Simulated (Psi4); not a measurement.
**SiH4O4 (orthosilicic acid) at PBE0/def2-SVP**

What is the vertical singlet–triplet gap of SiH4O4 (orthosilicic acid) at PBE0/def2-SVP? The job is set up through a QCSchema input.

Program for the calculation: Psi4 1.11.

## 1. The system as given

The species is SiH4O4 (9 atoms), meant as a singlet with charge 0. SMILES: `O[Si](O)(O)O`. Geometry: relaxed at PBE0-D4/def2-TZVP. This is one conformer, not always the lowest.

Bond lengths: O1–Si2 1.631 Å, Si2–O3 1.631 Å, Si2–O4 1.631 Å, Si2–O5 1.631 Å, O1–H6 0.958 Å, O3–H7 0.958 Å, O4–H8 0.958 Å, O5–H9 0.958 Å. Angles: O1–Si2–O3 106.4°, O1–Si2–O4 115.8°, O1–Si2–O5 106.4°, O3–Si2–O4 106.4°, O3–Si2–O5 115.8°, O4–Si2–O5 106.4°, Si2–O1–H6 116.6°, Si2–O3–H7 116.6°, Si2–O4–H8 116.6°, Si2–O5–H9 116.6°.

## 2. Energy and gradient at PBE0/def2-SVP

Input file input.json:

```json
{
  "schema_name": "qcschema_input",
  "schema_version": 1,
  "molecule": {
    "schema_name": "qcschema_molecule",
    "schema_version": 2,
    "symbols": ["O", "Si", "O", "O", "O", "H", "H", "H", "H"],
    "geometry": [-1.8312391, 1.46708888, -1.99849876, 1.89e-05, 5.669e-05, -7.559e-05, 2.88676453, 0.81953643, -0.70326158, -0.08152279, -3.07889298, -0.11319459, -0.97396484, 0.79249444, 2.81467147, -1.20840427, 1.6435893, -3.689369, 4.20705948, -0.25543428, -0.08728645, -1.45138525, -3.88552258, 0.75339601, -1.54728885, 2.4971219, 3.02363739],
    "molecular_charge": 0,
    "molecular_multiplicity": 1,
    "fix_symmetry": "c1"
  },
  "driver": "gradient",
  "model": {
    "method": "pbe0",
    "basis": "def2-SVP"
  },
  "keywords": {
    "puream": true,
    "e_convergence": 1e-09,
    "d_convergence": 1e-08,
    "scf_type": "pk",
    "dft_radial_points": 99,
    "dft_spherical_points": 590
  }
}
```

Launch:

```bash
$ psi4 --qcschema input.json -n 1 --memory 2200MB
```

stdout, shortened:

```text
[...]
  Running in c1 symmetry.
[...]
  Nuclear repulsion =  269.977267110290200
[...]
  Multiplicity = 1
[...]
  Nalpha       = 25
  Nbeta        = 25
[...]
    Number of basis functions: 94
[...]
   @RKS iter   1:  -591.78435472402361   -2.13420e-01   1.16303e-02 DIIS/ADIIS
[...]
   @RKS iter  10:  -592.22133509806463   -2.27374e-13   1.10534e-09 DIIS
[...]
    Orbital Energies [Eh]
    ---------------------
    Doubly Occupied:
       1A    -66.302893     2A    -19.203742     3A    -19.203701
       4A    -19.203700     5A    -19.203689     6A     -5.381586
       7A     -3.720068     8A     -3.720068     9A     -3.719866
      10A     -1.045878    11A     -1.005265    12A     -1.005264
      13A     -0.999455    14A     -0.598115    15A     -0.536657
      16A     -0.536656    17A     -0.526700    18A     -0.406358
      19A     -0.380301    20A     -0.377827    21A     -0.377825
      22A     -0.355504    23A     -0.351784    24A     -0.322632
      25A     -0.322630
[...]
  @RKS Final Energy:  -592.22133509806463
   => Energetics <=
    Nuclear Repulsion Energy =            269.9772671102901995
    One-Electron Energy =               -1356.3086828796199370
    Two-Electron Energy =                 536.9714559094535389
    DFT Exchange-Correlation Energy =     -42.8613752381883444
    Empirical Dispersion Energy =           0.0000000000000000
    VV10 Nonlocal Energy =                  0.0000000000000000
    Total Energy =                       -592.2213350980646283
[...]
 Multipole Moments:
 ------------------------------------------------------------------------------------
     Multipole            Electronic (a.u.)      Nuclear  (a.u.)        Total (a.u.)
 ------------------------------------------------------------------------------------
 L = 1.  Multiply by 2.5417464519 to convert [e a0] to [Debye]
 Dipole X            :          0.0000245           -0.0000323           -0.0000078
 Dipole Y            :          0.0000801           -0.0002244           -0.0001443
 Dipole Z            :         -0.0001033            0.0003169            0.0002136
 Magnitude           :                                                    0.0002579
[...]
  -Total Gradient:
     Atom            X                  Y                   Z
    ------   -----------------  -----------------  -----------------
       1        0.008392059342    -0.005482356716     0.005086389053
       2        0.000004105475    -0.000001835836     0.000000281076
       3       -0.009257109612    -0.005138368011     0.003797403388
       4       -0.001978326429     0.010890808058     0.001984303110
       5        0.002837842418    -0.000261055847    -0.010874185091
       6       -0.001225452324    -0.000312756417     0.002639383082
       7       -0.001982706422     0.001918271822    -0.000955598840
       8        0.002195601688     0.001129948503    -0.001561782347
       9        0.001013928219    -0.002742600705    -0.000116187926
[...]
```

It took 34 s on 1 thread of AMD EPYC 7R43 (Zen 3), shared host; peak memory 0.9 GiB.

## 3. The triplet, same level

input.json: that of step 2 with these lines changed.

```diff
@@ -9,4 +9,6 @@
     "molecular_charge": 0,
-    "molecular_multiplicity": 1,
-    "fix_symmetry": "c1"
+    "molecular_multiplicity": 3,
+    "fix_symmetry": "c1",
+    "fix_com": true,
+    "fix_orientation": true
   },
@@ -18,2 +20,3 @@
   "keywords": {
+    "reference": "uks",
     "puream": true,
@@ -23,3 +26,4 @@
     "dft_radial_points": 99,
-    "dft_spherical_points": 590
+    "dft_spherical_points": 590,
+    "maxiter": 100
   }
```

Launch:

```bash
$ psi4 --qcschema input.json -n 1 --memory 2200MB
```

stdout, shortened:

```text
[...]
  Running in c1 symmetry.
[...]
  Nuclear repulsion =  269.977267110290256
[...]
  Multiplicity = 3
[...]
  Nalpha       = 26
  Nbeta        = 24
[...]
    Number of basis functions: 94
[...]
   @UKS iter   1:  -591.58401667162730   -1.30816e-02   9.84241e-03 DIIS/ADIIS
[...]
   @UKS iter  26:  -591.91797094273136   -8.52651e-12   6.57689e-09 DIIS
[...]
   @S^2 Observed:                2.006369274E+00
[...]
  @UKS Final Energy:  -591.91797094273136
   => Energetics <=
    Nuclear Repulsion Energy =            269.9772671102902564
    One-Electron Energy =               -1353.7534112398043362
    Two-Electron Energy =                 534.5840664387065999
    DFT Exchange-Correlation Energy =     -42.7258932519239849
    Empirical Dispersion Energy =           0.0000000000000000
    VV10 Nonlocal Energy =                  0.0000000000000000
    Total Energy =                       -591.9179709427313583
[...]
 Multipole Moments:
 ------------------------------------------------------------------------------------
     Multipole            Electronic (a.u.)      Nuclear  (a.u.)        Total (a.u.)
 ------------------------------------------------------------------------------------
 L = 1.  Multiply by 2.5417464519 to convert [e a0] to [Debye]
 Dipole X            :          0.0335283            0.0005481            0.0340764
 Dipole Y            :          0.0265402            0.0023622            0.0289024
 Dipole Z            :          0.0403112           -0.0029480            0.0373632
 Magnitude           :                                                    0.0582457
[...]
  -Total Gradient:
     Atom            X                  Y                   Z
    ------   -----------------  -----------------  -----------------
       1        0.034929023898     0.001033691236    -0.008801375487
       2       -0.007563502787    -0.006420597911    -0.008371252803
       3       -0.005247480412    -0.025610902019     0.018115774459
       4       -0.017125754986     0.013986445361     0.028516035613
       5        0.000568381854     0.021677248938    -0.023245831828
       6       -0.014033532750    -0.009912848939     0.035142681735
       7       -0.022486957219     0.015874964927    -0.014019994132
       8        0.025254278607     0.019381973666    -0.022826752190
       9        0.005705530139    -0.030009881306    -0.004509230430
[...]
```

The result, in JSON:

```text
{
 "driver": "gradient",
 "model": {
  "method": "pbe0",
  "basis": "def2-SVP"
 },
 "success": true,
 "return_result": [0.034929023898226275, 0.0010336912361060269, -0.00880137548734912, -0.0075635027866158226, -0.006420597911369359, -0.00837125280319986, -0.00524748041215292, -0.02561090201916963, 0.018115774459490308, -0.017125754985684666, 0.01398644536130153, 0.02851603561317248, 0.0005683818536648573, 0.021677248937556765, -0.02324583182808887, -0.014033532749956043, -0.009912848938560762, 0.03514268173539875, -0.022486957219165493, 0.01587496492674617, -0.014019994131565697, 0.025254278607259067, 0.019381973666169394, -0.02282675219033653, 0.005705530139079151, -0.03000988130583726, -0.0045092304297077584],
 "properties": {
  "calcinfo_nbasis": 94,
  "calcinfo_nmo": 94,
  "calcinfo_nalpha": 26,
  "calcinfo_nbeta": 24,
  "calcinfo_natom": 9,
  "nuclear_repulsion_energy": 269.97726711029026,
  "return_energy": -591.9179709427314,
  "return_gradient": [0.034929023898226275, 0.0010336912361060269, -0.00880137548734912, -0.0075635027866158226, -0.006420597911369359, -0.00837125280319986, -0.00524748041215292, -0.02561090201916963, 0.018115774459490308, -0.017125754985684666, 0.01398644536130153, 0.02851603561317248, 0.0005683818536648573, 0.021677248937556765, -0.02324583182808887, -0.014033532749956043, -0.009912848938560762, 0.03514268173539875, -0.022486957219165493, 0.01587496492674617, -0.014019994131565697, 0.025254278607259067, 0.019381973666169394, -0.02282675219033653, 0.005705530139079151, -0.03000988130583726, -0.0045092304297077584],
  "scf_one_electron_energy": -1353.7534112398043,
  "scf_two_electron_energy": 534.5840664387066,
  "scf_xc_energy": -42.725893251923985,
  "scf_dipole_moment": [0.03407638207457375, 0.028902389445673637, 0.03736319067299593],
  "scf_total_energy": -591.9179709427314,
  "scf_total_gradient": [0.034929023898226275, 0.0010336912361060269, -0.00880137548734912, -0.0075635027866158226, -0.006420597911369359, -0.00837125280319986, -0.00524748041215292, -0.02561090201916963, 0.018115774459490308, -0.017125754985684666, 0.01398644536130153, 0.02851603561317248, 0.0005683818536648573, 0.021677248937556765, -0.02324583182808887, -0.014033532749956043, -0.009912848938560762, 0.03514268173539875, -0.022486957219165493, 0.01587496492674617, -0.014019994131565697, 0.025254278607259067, 0.019381973666169394, -0.02282675219033653, 0.005705530139079151, -0.03000988130583726, -0.0045092304297077584],
  "scf_iterations": 26
 }
}
```

It took 1.7 min on 1 thread of AMD EPYC 7R43 (Zen 3), shared host; peak memory 0.89 GiB.

## 4. Summary of results

At PBE0/def2-SVP:

| quantity | value |
| --- | --- |
| singlet: total energy | -592.22134 Eh |
| singlet: dipole moment | 0.00 D |
| singlet: HOMO energy | -8.78 eV |
| singlet: LUMO energy | 1.14 eV |
| singlet: HOMO–LUMO gap | 9.92 eV |
| singlet: largest force on an atom | 0.578 eV/Å |
| triplet: total energy | -591.91797 Eh |
| triplet: dipole moment | 0.15 D |
| triplet: HOMO energy (highest over α and β) | -1.15 eV |
| triplet: ⟨S²⟩ | 2.006 |
| triplet: largest force on an atom | 2.014 eV/Å |
| vertical energy of the triplet above the singlet | 8.255 eV |

In words: At this shape the triplet lies 8.25 eV (796 kJ/mol) above the singlet. The largest force (singlet) is 0.58 eV/Å: the shape isn't a stationary point for this species at this level.
